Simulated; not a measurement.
# LiBi: a trial structure relaxed, part 2 of 2

Where does LiBi go from the start given, random cell with space group P31m (No. 157)?

DFT PBE, scalar-relativistic, plane waves, PAW. The steps go on from the part before.

## (3) Relaxing cell and atoms

Contents of input.yaml:

```yaml
crystal:
  lattice:
    - [6.1085998578, 0.0, 0.0]
    - [-3.0542999289, 5.2902026584, 0.0]
    - [0.0, 0.0, 4.5972100317]
  atoms:
    - { symbol: Li, position: [0.6429538056, 0.0, 0.5] }
    - { symbol: Li, position: [0.0, 0.6429538056, 0.5] }
    - { symbol: Li, position: [0.3570461944, 0.3570461944, 0.5] }
    - { symbol: Bi, position: [0.2991958678, 0.0, 0.0] }
    - { symbol: Bi, position: [0.0, 0.2991958678, 0.0] }
    - { symbol: Bi, position: [0.7008041322, 0.7008041322, 0.0] }
basis:
  ecutwfc: 420
kpoints:
  mp_grid: { grid: [6, 6, 8] }
hamiltonian:
  xc: pbe
scf:
  occupations: { method: gaussian, width: 0.1 }
output:
  forces: true
  stress: true
  eigenvalues: true
relax:
  adjacent_minimum: "off"
  f_tol: 0.01
  max_steps: 80
  cell: { stress_tol: 0.05 }
```

Started as:

```console
$ dft run input.yaml --threads 1 --pin off --max-ram 2560MiB --backend cpu --events-out ev --progress --plain --runs-dir out
```

What it wrote:

```text
Warning: RAYON_NUM_THREADS=1 ignored (pool sized by the plan → 1); use --threads N
Engine: dft, aarch64-unknown-linux-gnu
Pseudopotentials: kind: paw
Pseudopotential: Li, paw, valence charge 3, recommended cutoff 420 eV (normal), Li.paw
Pseudopotential: Bi, paw, valence charge 15, recommended cutoff 420 eV (normal), Bi.paw
Functional definition: PBE
  parameter kappa = 0.804
  parameter beta = 0.06672455060314922
  exchange = pbe_x(kappa = kappa, mu = beta*pi^2/3)
  correlation = pbe_c(beta = beta)
Crystal: 6 atoms, lattice volume = 148.562 Å³
Basis set: ecut = 420 eV, 2889 PW (Γ), exchange–correlation on 90×90×64 points (8 copies of the dense FFT grid, shifted against one another)
Bands: 33, of which v1, the nominal top of the filled ones, is band 27 counted from 1 (26 counted from 0)
Symmetry: 12 space group operations
Space group: P-62m (ITA 189), of the structure as read, at distance tolerance 5.3e-5 Å
k-points: 35 of 288 (time reversal used)
Non-local potential: Li, projectors of the file, l = 0: 3, l = 1: 2, l = 2: 1
Non-local potential: Bi, projectors of the file, l = 0: 2, l = 1: 2, l = 2: 2, l = 3: 2
PAW form: soft (Blöchl's): semilocal exchange-correlation on the pseudo side does not see the compensation charge
PAW one-centre angular grid: Li, 110 points (default); XC on 64 Gauss nodes
PAW one-centre angular grid: Bi, 590 points (default); XC on 64 Gauss nodes
Initial density: superposition of atomic densities (neutral atoms: chi_scale 0, normalization atom), corrected by the library's trained network
Initial wavefunctions: pseudopotential atomic-orbital guess
Functional: x = pbe(κ = 0.804, μ = 0.2195149727645171), c = pbe(β = 0.06672455060314922)
SCF iter   1: F=—  HF=-37805.651657 eV  |F-HF|=—  |Δ(HF+E_count)|=         —  Δρ=1.05e-3  dr2=1.83e-3  ethr=1.77e-3  ⟨swp⟩=7.5  Hψ=5280  notcnv=0  defer=2
preconditioner: auto → Kerker (q_TF=auto, 2.305 Å⁻¹)  [metal: Δε(μ)=0.024 eV  Ē_g=7.533 eV  σ=0.100 eV  W_gap=0.14  n_scr=26 (ndim 8)  ℏωp=12.9 eV  f_vac=0.000  D(μ)=1.39/eV (n_scr^D=6)]
SCF iter   2: F=—  HF=-37805.650728 eV  |F-HF|=—  |Δ(HF+E_count)|=   9.29e-4  Δρ=7.41e-4  dr2=1.08e-3  ethr=3.38e-6  ⟨swp⟩=2.0  Hψ=2209  notcnv=0  defer=2
SCF iter   3: F=—  HF=-37805.651310 eV  |F-HF|=—  |Δ(HF+E_count)|=   5.81e-4  Δρ=3.17e-4  dr2=2.68e-4  ethr=2.00e-6  ⟨swp⟩=2.0  Hψ=1422  notcnv=0  defer=2
SCF iter   4: F=—  HF=-37805.651307 eV  |F-HF|=—  |Δ(HF+E_count)|=   2.24e-6  Δρ=1.75e-4  dr2=4.75e-5  ethr=4.96e-7  ⟨swp⟩=2.0  Hψ=1320  notcnv=0  defer=2
SCF iter   5: F=—  HF=-37805.651260 eV  |F-HF|=—  |Δ(HF+E_count)|=   4.73e-5  Δρ=2.81e-5  dr2=2.81e-6  ethr=8.79e-8  ⟨swp⟩=2.0  Hψ=1947  notcnv=0  defer=2
SCF iter   6: F=—  HF=-37805.651260 eV  |F-HF|=—  |Δ(HF+E_count)|=   3.45e-7  Δρ=2.35e-5  dr2=7.40e-7  ethr=5.20e-9  ⟨swp⟩=2.0  Hψ=1403  notcnv=0  defer=2
SCF iter   7: F=-37805.651260 eV  HF=-37805.651260 eV  |F-HF|=1.17e-8  |Δ(HF+E_count)|=   2.32e-7  Δρ=3.85e-6  dr2=3.77e-8  ethr=1.85e-10  ⟨swp⟩=7.9  Hψ=5459  notcnv=0
SCF 1 converged in 7 iterations: F = -37805.651260 eV  dr2 = 3.77e-8
relax step   1: F+E_penalty+E_count = -37805.65126010 eV  Δ(F+E_penalty+E_count) = +0.000e0 eV  max|allowed force component| = 3.881e-1 eV/Å  Δτ_max = 0.0000 Å  P = +0.706 GPa  Ω = 148.562 Å³  (7 SCF iters, dr2 threshold 1.00e-7 eV, accepted)
Crystal: 6 atoms, lattice volume = 151.315 Å³
Basis set: ecut = 420 eV, 2997 PW (Γ), exchange–correlation on 90×90×64 points (8 copies of the dense FFT grid, shifted against one another)
Initial density: handed on by an earlier stage of this run
Initial wavefunctions: those handed on with the density
iter 1 solved again at ethr=2.62e-5 eV; its pass at ethr=3.10e-3 eV (dr2=1.42e-2 eV) is discarded
SCF iter   1: F=—  HF=-37805.671463 eV  |F-HF|=—  |Δ(HF+E_count)|=         —  Δρ=4.47e-3  dr2=1.42e-2  ethr=2.62e-5  ⟨swp⟩=2.2  Hψ=6385  notcnv=0
preconditioner: auto → Resta (q_TF=auto, 2.298 Å⁻¹)  ε∞=4.0  [insulator: Δε(μ)=0.158 eV  Ē_g=7.373 eV  σ=0.100 eV  W_gap=0.62  n_scr=26 (ndim 8)  ℏωp=12.8 eV  f_vac=0.000  D(μ)=1.65/eV (n_scr^D=8)  ε∞_Penn≈4.0]
SCF iter   2: F=—  HF=-37805.671309 eV  |F-HF|=—  |Δ(HF+E_count)|=   1.54e-4  Δρ=2.50e-3  dr2=5.00e-3  ethr=2.62e-5  ⟨swp⟩=1.0  Hψ=1155  notcnv=0
SCF iter   3: F=—  HF=-37805.671793 eV  |F-HF|=—  |Δ(HF+E_count)|=   4.84e-4  Δρ=2.22e-4  dr2=1.01e-4  ethr=9.25e-6  ⟨swp⟩=2.0  Hψ=1433  notcnv=0
SCF iter   4: F=—  HF=-37805.671758 eV  |F-HF|=—  |Δ(HF+E_count)|=   3.48e-5  Δρ=4.09e-5  dr2=4.85e-6  ethr=1.86e-7  ⟨swp⟩=2.1  Hψ=1515  notcnv=0
SCF iter   5: F=-37805.671758 eV  HF=-37805.671758 eV  |F-HF|=1.74e-7  |Δ(HF+E_count)|=   3.14e-7  Δρ=1.42e-5  dr2=3.82e-7  ethr=1.11e-9  ⟨swp⟩=7.7  Hψ=5720  notcnv=0
SCF 2 converged in 5 iterations: F = -37805.671758 eV  dr2 = 3.82e-7
relax step   2: F+E_penalty+E_count = -37805.67175797 eV  Δ(F+E_penalty+E_count) = -2.050e-2 eV  max|allowed force component| = 1.314e-1 eV/Å  Δτ_max = 0.1208 Å  P = -0.901 GPa  Ω = 151.315 Å³  energy of the carried Pulay correction = -3.508e-4 eV  (5 SCF iters, dr2 threshold 6.00e-7 eV, accepted)
Crystal: 6 atoms, lattice volume = 148.945 Å³
Basis set: ecut = 420 eV, 2913 PW (Γ), exchange–correlation on 90×90×64 points (8 copies of the dense FFT grid, shifted against one another)
iter 1 solved again at ethr=4.42e-6 eV; its pass at ethr=3.10e-3 eV (dr2=2.38e-3 eV) is discarded
SCF iter   1: F=—  HF=-37805.690977 eV  |F-HF|=—  |Δ(HF+E_count)|=         —  Δρ=1.02e-3  dr2=2.35e-3  ethr=4.42e-6  ⟨swp⟩=2.5  Hψ=6865  notcnv=0
preconditioner: auto → Kerker (q_TF=auto, 2.304 Å⁻¹)  [metal: Δε(μ)=0.104 eV  Ē_g=7.442 eV  σ=0.100 eV  W_gap=0.43  n_scr=26 (ndim 8)  ℏωp=12.9 eV  f_vac=0.000  D(μ)=1.54/eV (n_scr^D=8)]
SCF iter   2: F=—  HF=-37805.690758 eV  |F-HF|=—  |Δ(HF+E_count)|=   2.19e-4  Δρ=6.12e-4  dr2=1.11e-3  ethr=4.35e-6  ⟨swp⟩=1.0  Hψ=1155  notcnv=0
SCF iter   3: F=—  HF=-37805.690513 eV  |F-HF|=—  |Δ(HF+E_count)|=   2.46e-4  Δρ=1.25e-4  dr2=9.47e-5  ethr=2.06e-6  ⟨swp⟩=2.0  Hψ=1291  notcnv=0
SCF iter   4: F=—  HF=-37805.690444 eV  |F-HF|=—  |Δ(HF+E_count)|=   6.89e-5  Δρ=6.65e-5  dr2=1.27e-5  ethr=1.75e-7  ⟨swp⟩=2.0  Hψ=1361  notcnv=0
SCF iter   5: F=—  HF=-37805.690444 eV  |F-HF|=—  |Δ(HF+E_count)|=   4.89e-7  Δρ=2.32e-5  dr2=9.99e-7  ethr=2.36e-8  ⟨swp⟩=2.0  Hψ=1463  notcnv=0
SCF iter   6: F=-37805.690445 eV  HF=-37805.690445 eV  |F-HF|=1.54e-8  |Δ(HF+E_count)|=   3.26e-7  Δρ=9.31e-6  dr2=2.09e-7  ethr=1.11e-9  ⟨swp⟩=6.5  Hψ=5051  notcnv=0
SCF 3 converged in 6 iterations: F = -37805.690445 eV  dr2 = 2.09e-7
relax step   3: F+E_penalty+E_count = -37805.69044483 eV  Δ(F+E_penalty+E_count) = -1.869e-2 eV  max|allowed force component| = 6.319e-2 eV/Å  Δτ_max = 0.0217 Å  P = -0.232 GPa  Ω = 148.945 Å³  energy of the carried Pulay correction = -4.917e-5 eV  (6 SCF iters, dr2 threshold 6.00e-7 eV, accepted)
Crystal: 6 atoms, lattice volume = 148.116 Å³
iter 1 solved again at ethr=2.53e-6 eV; its pass at ethr=3.10e-3 eV (dr2=1.37e-3 eV) is discarded
SCF iter   1: F=—  HF=-37805.693335 eV  |F-HF|=—  |Δ(HF+E_count)|=         —  Δρ=8.71e-4  dr2=1.32e-3  ethr=2.53e-6  ⟨swp⟩=3.1  Hψ=6370  notcnv=0
preconditioner: auto → Kerker (q_TF=auto, 2.306 Å⁻¹)  [metal: Δε(μ)=0.065 eV  Ē_g=7.480 eV  σ=0.100 eV  W_gap=0.35  n_scr=26 (ndim 8)  ℏωp=12.9 eV  f_vac=0.000  D(μ)=1.50/eV (n_scr^D=6)]
SCF iter   2: F=—  HF=-37805.693216 eV  |F-HF|=—  |Δ(HF+E_count)|=   1.19e-4  Δρ=5.23e-4  dr2=6.53e-4  ethr=2.44e-6  ⟨swp⟩=1.0  Hψ=1155  notcnv=0
SCF iter   3: F=—  HF=-37805.693090 eV  |F-HF|=—  |Δ(HF+E_count)|=   1.26e-4  Δρ=9.84e-5  dr2=4.77e-5  ethr=1.21e-6  ⟨swp⟩=2.0  Hψ=1261  notcnv=0
SCF iter   4: F=—  HF=-37805.693027 eV  |F-HF|=—  |Δ(HF+E_count)|=   6.29e-5  Δρ=4.10e-5  dr2=5.33e-6  ethr=8.83e-8  ⟨swp⟩=2.0  Hψ=1365  notcnv=0
SCF iter   5: F=—  HF=-37805.693027 eV  |F-HF|=—  |Δ(HF+E_count)|=   1.14e-7  Δρ=1.29e-5  dr2=4.68e-7  ethr=9.87e-9  ⟨swp⟩=2.0  Hψ=1369  notcnv=0
SCF iter   6: F=-37805.693027 eV  HF=-37805.693027 eV  |F-HF|=6.94e-9  |Δ(HF+E_count)|=   1.80e-7  Δρ=4.53e-6  dr2=5.31e-8  ethr=4.62e-10  ⟨swp⟩=6.8  Hψ=4841  notcnv=0
SCF 4 converged in 6 iterations: F = -37805.693027 eV  dr2 = 5.31e-8
relax step   4: F+E_penalty+E_count = -37805.69302700 eV  Δ(F+E_penalty+E_count) = -2.582e-3 eV  max|allowed force component| = 9.369e-3 eV/Å  Δτ_max = 0.0182 Å  P = +0.095 GPa  Ω = 148.116 Å³  energy of the carried Pulay correction = +5.744e-5 eV  (6 SCF iters, dr2 threshold 2.50e-7 eV, accepted)
Crystal: 6 atoms, lattice volume = 148.409 Å³
iter 1 solved again at ethr=2.04e-8 eV; its pass at ethr=3.10e-3 eV (dr2=1.10e-5 eV) is discarded
SCF iter   1: F=—  HF=-37805.693161 eV  |F-HF|=—  |Δ(HF+E_count)|=         —  Δρ=9.05e-5  dr2=1.14e-5  ethr=2.04e-8  ⟨swp⟩=3.1  Hψ=6159  notcnv=0
preconditioner: auto → Kerker (q_TF=auto, 2.305 Å⁻¹)  [metal: Δε(μ)=0.060 eV  Ē_g=7.472 eV  σ=0.100 eV  W_gap=0.33  n_scr=26 (ndim 8)  ℏωp=12.9 eV  f_vac=0.000  D(μ)=1.50/eV (n_scr^D=6)]
SCF iter   2: F=—  HF=-37805.693110 eV  |F-HF|=—  |Δ(HF+E_count)|=   5.07e-5  Δρ=5.44e-5  dr2=5.53e-6  ethr=2.04e-8  ⟨swp⟩=1.0  Hψ=1155  notcnv=0
SCF iter   3: F=—  HF=-37805.693109 eV  |F-HF|=—  |Δ(HF+E_count)|=   1.05e-6  Δρ=9.83e-6  dr2=3.73e-7  ethr=1.02e-8  ⟨swp⟩=2.0  Hψ=1359  notcnv=0
SCF iter   4: F=—  HF=-37805.693109 eV  |F-HF|=—  |Δ(HF+E_count)|=   9.21e-8  Δρ=3.36e-6  dr2=2.96e-8  ethr=6.90e-10  ⟨swp⟩=2.0  Hψ=1390  notcnv=0
SCF iter   5: F=-37805.693109 eV  HF=-37805.693109 eV  |F-HF|=1.67e-10  |Δ(HF+E_count)|=   3.86e-9  Δρ=8.70e-7  dr2=1.67e-9  ethr=5.21e-11  ⟨swp⟩=6.1  Hψ=4311  notcnv=0
SCF 5 converged in 5 iterations: F = -37805.693109 eV  dr2 = 1.67e-9
relax step   5: F+E_penalty+E_count = -37805.69310899 eV  Δ(F+E_penalty+E_count) = -8.199e-5 eV  max|allowed force component| = 1.493e-3 eV/Å  Δτ_max = 0.0021 Å  P = +0.010 GPa  Ω = 148.409 Å³  energy of the carried Pulay correction = +1.976e-5 eV  (5 SCF iters, dr2 threshold 2.82e-8 eV, accepted)
Initial wavefunctions: pseudopotential atomic-orbital guess (no wavefunctions were taken with the density)
iter 1 solved again at ethr=1.58e-7 eV; its pass at ethr=3.10e-3 eV (dr2=8.55e-5 eV) is discarded
SCF iter   1: F=—  HF=-37805.693133 eV  |F-HF|=—  |Δ(HF+E_count)|=         —  Δρ=9.19e-6  dr2=7.42e-9  ethr=1.58e-7  ⟨swp⟩=3.2  Hψ=8546  notcnv=0
eigensolver tolerance schedule: the retry pair's looser diagonalisation over-reported the residual by 11529.16 of it (diagonalisation noise at 1.43 of the residual, at the tolerance the schedule requests for it); recorded, not acted on — ethr = c·dr2/N_el stays at c = 1.0e-1
preconditioner: auto → Kerker (q_TF=auto, 2.305 Å⁻¹)  [metal: Δε(μ)=0.061 eV  Ē_g=7.472 eV  σ=0.100 eV  W_gap=0.33  n_scr=26 (ndim 8)  ℏωp=12.9 eV  f_vac=0.000  D(μ)=1.50/eV (n_scr^D=6)]
SCF iter   2: F=—  HF=-37805.693087 eV  |F-HF|=—  |Δ(HF+E_count)|=   4.60e-5  Δρ=4.67e-6  dr2=2.35e-9  ethr=1.37e-11  ⟨swp⟩=3.8  Hψ=3039  notcnv=0
SCF iter   3: F=—  HF=-37805.693088 eV  |F-HF|=—  |Δ(HF+E_count)|=   3.93e-7  Δρ=9.70e-7  dr2=3.99e-10  ethr=4.36e-12  ⟨swp⟩=2.7  Hψ=1855  notcnv=0
SCF iter   4: F=—  HF=-37805.693088 eV  |F-HF|=—  |Δ(HF+E_count)|=   1.40e-8  Δρ=2.51e-7  dr2=9.85e-11  ethr=1.00e-12  ⟨swp⟩=1.2  Hψ=1162  notcnv=0
SCF iter   5: F=-37805.693088 eV  HF=-37805.693088 eV  |F-HF|=7.28e-12  |Δ(HF+E_count)|=  7.20e-10  Δρ=4.51e-8  dr2=7.32e-12  ethr=1.00e-12  ⟨swp⟩=6.6  Hψ=4388  notcnv=0
SCF 6 converged in 5 iterations: F = -37805.693088 eV  dr2 = 7.32e-12
relax step   6: F+E_penalty+E_count = -37805.69308766 eV  Δ(F+E_penalty+E_count) = +2.132e-5 eV  max|allowed force component| = 1.492e-3 eV/Å  Δτ_max = 0.0000 Å  P = +0.010 GPa  Ω = 148.409 Å³  stress off target by 1.10e-2 GPa  SCF on the basis re-selected at this cell (its energy is not comparable with the rows above)  (5 SCF iters)
basis re-selected at this cell: Δ(F+E_penalty+E_count) = +2.132e-5 eV, ΔP = -0.000 GPa vs the last step (what re-selecting the basis moved, of the pressure what is left beyond the Pulay correction that the steps carried, after the strain that the cell walked since its last selection, with what the two solves' SCF thresholds leave and, on support functions, any second-order correction that the steps lacked; it is no measure of the basis error at this ecutwfc). This SCF's stress stands 1.10e-2 GPa from its target on what of the cell is left free (relax.cell.stress_tol is 5.00e-2 GPa) and its largest allowed force component is 1.49e-3 eV/Å (relax.f_tol is 1.00e-2 eV/Å): within both
SCF converged after 5 iterations
Free energy (F): -37805.693088 eV
Harris-Foulkes:  -37805.693088 eV  (|F-HF|=7.28e-12)
Internal energy: -37805.685574 eV  (E = F + TS)
E sigma→0 (E₀):  -37805.689331 eV
Entropy (-TS):   -0.007513 eV (-1.252 meV/atom)
Fermi energy:    7.758001 eV
--- Per-component energies (eV) ---
  E_band       = -627.779712
  E_kinetic    = 972.833997
  E_local      = -5368.631475  (includes V_loc(G=0)·N_el)
  E_nonlocal   = 1577.161077
  E_hartree    = 1780.551418
  E_xc         = -485.363707
  E_vxc        = -473.619762  (∫ρ·V_xc dr)
  E_paw        = -32052.928124  (= ΣΔE_a)
  E_vpaw       = -896.625042  (= ΣTr[D̂ρ^β])
  E_aug_tail   = -0.001325  (compensation charges beyond the density's cutoff)
  E_ewald      = -4229.307436
  E_smearing   = -0.007513  (= −TS)
  E_closure    = -0.000000  (closes the sum)
  Σ components = -37805.693088   (vs F -37805.693088, Δ=0.00e0)
--- Forces (eV/Å), atoms counted from 1 ---
  atom   1  Li     0.00135468    -0.00000000     0.00000000
  atom   2  Li    -0.00067734     0.00117318     0.00000000
  atom   3  Li    -0.00067734    -0.00117318     0.00000000
  atom   4  Bi    -0.00149169    -0.00000000     0.00000000
  atom   5  Bi     0.00074585    -0.00129185     0.00000000
  atom   6  Bi     0.00074585     0.00129185     0.00000000
  max |Σ_I F_I| component: 3.24e-17 eV/Å
--- Stress (GPa, compression-positive) ---
        0.010990       0.000000      -0.000000
        0.000000       0.010990      -0.000000
       -0.000000      -0.000000       0.008353
  P = ⅓ Tr σ = 0.0101 GPa (0.101 kbar)
--- Band table (eV; the first three rows and the last of 35) ---
  k-point 0: bands = ["-39.0282", "-39.0256", "-39.0256", "-14.9032", "-14.9032", "-14.8687", "-14.8244", "-14.8244", "-14.7998", "-14.7921", "-14.7872", "-14.7815", "-14.7815", "-14.7594", "-14.7307", "-14.7307", "-14.6976", "-14.6976", "-4.4933", "-1.8200", "-1.8200", "4.3873", "4.8942", "4.8942", "5.2817", "5.3764", "8.8164", "8.8303", "8.8303", "11.7212", "11.7212", "12.1473", "12.1473"]
  k-point 1: bands = ["-39.0282", "-39.0256", "-39.0256", "-14.9032", "-14.9032", "-14.8685", "-14.8245", "-14.8245", "-14.8002", "-14.7921", "-14.7863", "-14.7816", "-14.7816", "-14.7598", "-14.7310", "-14.7310", "-14.6964", "-14.6964", "-4.4691", "-1.7898", "-1.7898", "4.4488", "4.9038", "4.9038", "4.9192", "5.3622", "8.1750", "8.1750", "9.5454", "11.7274", "11.8158", "12.1263", "12.1263"]
  k-point 2: bands = ["-39.0282", "-39.0256", "-39.0256", "-14.9031", "-14.9031", "-14.8682", "-14.8245", "-14.8245", "-14.8012", "-14.7920", "-14.7840", "-14.7820", "-14.7820", "-14.7606", "-14.7315", "-14.7315", "-14.6936", "-14.6936", "-4.4089", "-1.7142", "-1.7142", "4.1363", "4.6239", "4.9270", "4.9270", "5.5812", "7.1875", "7.1875", "10.6091", "10.6436", "11.1402", "11.7906", "11.7906"]
  k-point 34: bands = ["-39.0266", "-39.0266", "-39.0260", "-14.9420", "-14.9200", "-14.9200", "-14.8027", "-14.7982", "-14.7982", "-14.7800", "-14.7800", "-14.7546", "-14.7459", "-14.7459", "-14.7400", "-14.7334", "-14.7018", "-14.7018", "-3.2064", "-2.6265", "-2.6265", "4.5790", "4.9124", "4.9124", "5.4365", "5.4507", "5.4507", "10.2641", "10.2641", "10.4312", "10.8592", "10.8592", "11.3472"]
--- Relaxed structure (5 steps of the walk, 5 accepted, 1 SCFs on fresh bases) ---
  F+E_penalty+E_count = -37805.69308766 eV   max|allowed force component| = 1.492e-3 eV/Å   (the final SCF, on the basis selected at the relaxed cell)
  cell:  # Å, volume = 148.4086 Å³
    - [6.096389173431083, 0.0, 0.0]
    - [-3.0481945867155416, 5.279627895547733, 0.0]
    - [0.0, 0.0, 4.610872988669741]
  atoms:
    - { symbol: Li, position: [0.6530918816159743, -1.2979869019131157e-18, 0.49999999999999994] }
    - { symbol: Li, position: [5.551115123125783e-17, 0.6530918816159744, 0.49999999999999994] }
    - { symbol: Li, position: [0.3469081183840257, 0.34690811838402574, 0.49999999999999994] }
    - { symbol: Bi, position: [0.3136965812323516, -1.2979869019131157e-18, 0.0] }
    - { symbol: Bi, position: [2.7755575615628914e-17, 0.31369658123235167, 0.0] }
    - { symbol: Bi, position: [0.6863034187676486, 0.6863034187676486, 0.0] }
```

Wall time 75 s (1 thread of Arm Neoverse V2, shared host); peak memory 0.43 GiB.

The steps of the relaxation:

| step | E - E(step 1) (eV/cell) | largest force component (eV/Å) | pressure (GPa) | volume (Å³) |
| --- | --- | --- | --- | --- |
| 1 | 0.0000 | 0.3881 | 0.71 | 148.56 |
| 2 | -0.0205 | 0.1314 | -0.90 | 151.32 |
| 3 | -0.0392 | 0.0632 | -0.23 | 148.95 |
| 4 | -0.0418 | 0.0094 | 0.10 | 148.12 |
| 5 | -0.0418 | 0.0015 | 0.01 | 148.41 |
| 6 | -0.0418 | 0.0015 | 0.01 | 148.41 |

Step 1 is the start. Step 6 repeats the geometry before it on a plane-wave basis chosen anew for that cell, so its energy need not be comparable with the rows above.

|  | before | after | change |
| --- | --- | --- | --- |
| a (Å) | 6.109 | 6.096 | -0.2 % |
| b (Å) | 6.109 | 6.096 | -0.2 % |
| c (Å) | 4.597 | 4.611 | +0.3 % |
| volume (Å³/atom) | 24.76 | 24.73 | -0.1 % |
| shortest distance (Å) | 3.065 | 3.066 | 0.0 % |
| space group (0.01 Å) | P-62m | P-62m | same |

The run keeps the 12 symmetry operations of the start, so it could not have lowered the symmetry.

## (4) Results

This closing draws on all 2 parts. Changes of volume or cell count from the first structure of part 1.

Formation energies count from the elements, computed with the same settings in runs not shown here.

```
                          quantity                                                                       value
                              cell  a = 6.096 Å, b = 6.096 Å, c = 4.611 Å, α = 90.00°, β = 90.00°, γ = 120.00°
                       space group                                                             P-62m (No. 189)
                            volume                                                               24.73 Å³/atom
                   gap on the mesh                                                                none (metal)
formation energy from the elements                                                              -0.330 eV/atom
```

The structure ended in another space group than at the start: P31m to P-62m. With -0.33 eV/atom it lies under the elements, which doesn't yet make it stable against other compounds of them. The runs treat Bi without spin-orbit coupling.
